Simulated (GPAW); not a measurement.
Runs of GPAW 26.7.0 on RuSe. Symmetry: Pm-3m, No. 221, cubic system. Conventional cell: a = 3.188 Å, b = 3.188 Å, c = 3.188 Å, α = 90.00°, β = 90.00°, γ = 90.00°. Around Ru (site symmetry m-3m) lie 8 Se at 2.76 Å. Around Se (site symmetry m-3m) lie 8 Ru at 2.76 Å. The cell comes from a database or a generator and needn't be the stable form of this composition.

```csv
level,potentials or basis,eigensolver,gap on the mesh (eV),pressure (GPa),relaxed volume (Å³/atom)
LDA,"the program's PAW data sets (release 1.2.1) made for this functional, pw",-,none,0.0,14.44
RPBE,"the program's PAW data sets (release 1.2.1) made for this functional, pw",-,none,0.0,15.61
PBEsol,"PAW data sets generated in the run's folder for this functional, pw",-,none,-0.2,14.73
revPBE,"the program's PAW data sets (release 1.2.1) made for this functional, pw",-,none,0.0,(a)
BLYP,"PAW data sets generated in the run's folder for this functional, pw",davidson,none,0.0,(b)
```

Alike in all rows: task relaxation of cell and atoms; no spin polarisation; cell relaxed; k mesh 8 × 8 × 8; cutoff (eV) 600; smearing fermi-dirac 0.05 eV.

Fill in the values left out.

(a) 15.52; (b) 16.44.

Caveats: the real-space grid changes only in steps as the cell moves.

A k mesh can miss the band edges, and the runs leave out spin-orbit coupling on Ru, Se.

A gap of «none» marks a metal or a gap under the smearing width.

Runs at the PBE level aren't shown here.

Wall-clock times with 2 atoms in the input: BLYP cell relaxation, 30 s; RPBE cell relaxation, 44 s; revPBE cell relaxation, 44 s; PBEsol cell relaxation, 48 s; LDA cell relaxation, 52 s. They ran on one thread of Arm Neoverse V2. This isn't a like-for-like benchmark. The hosts were shared with other jobs, which can slow a run.
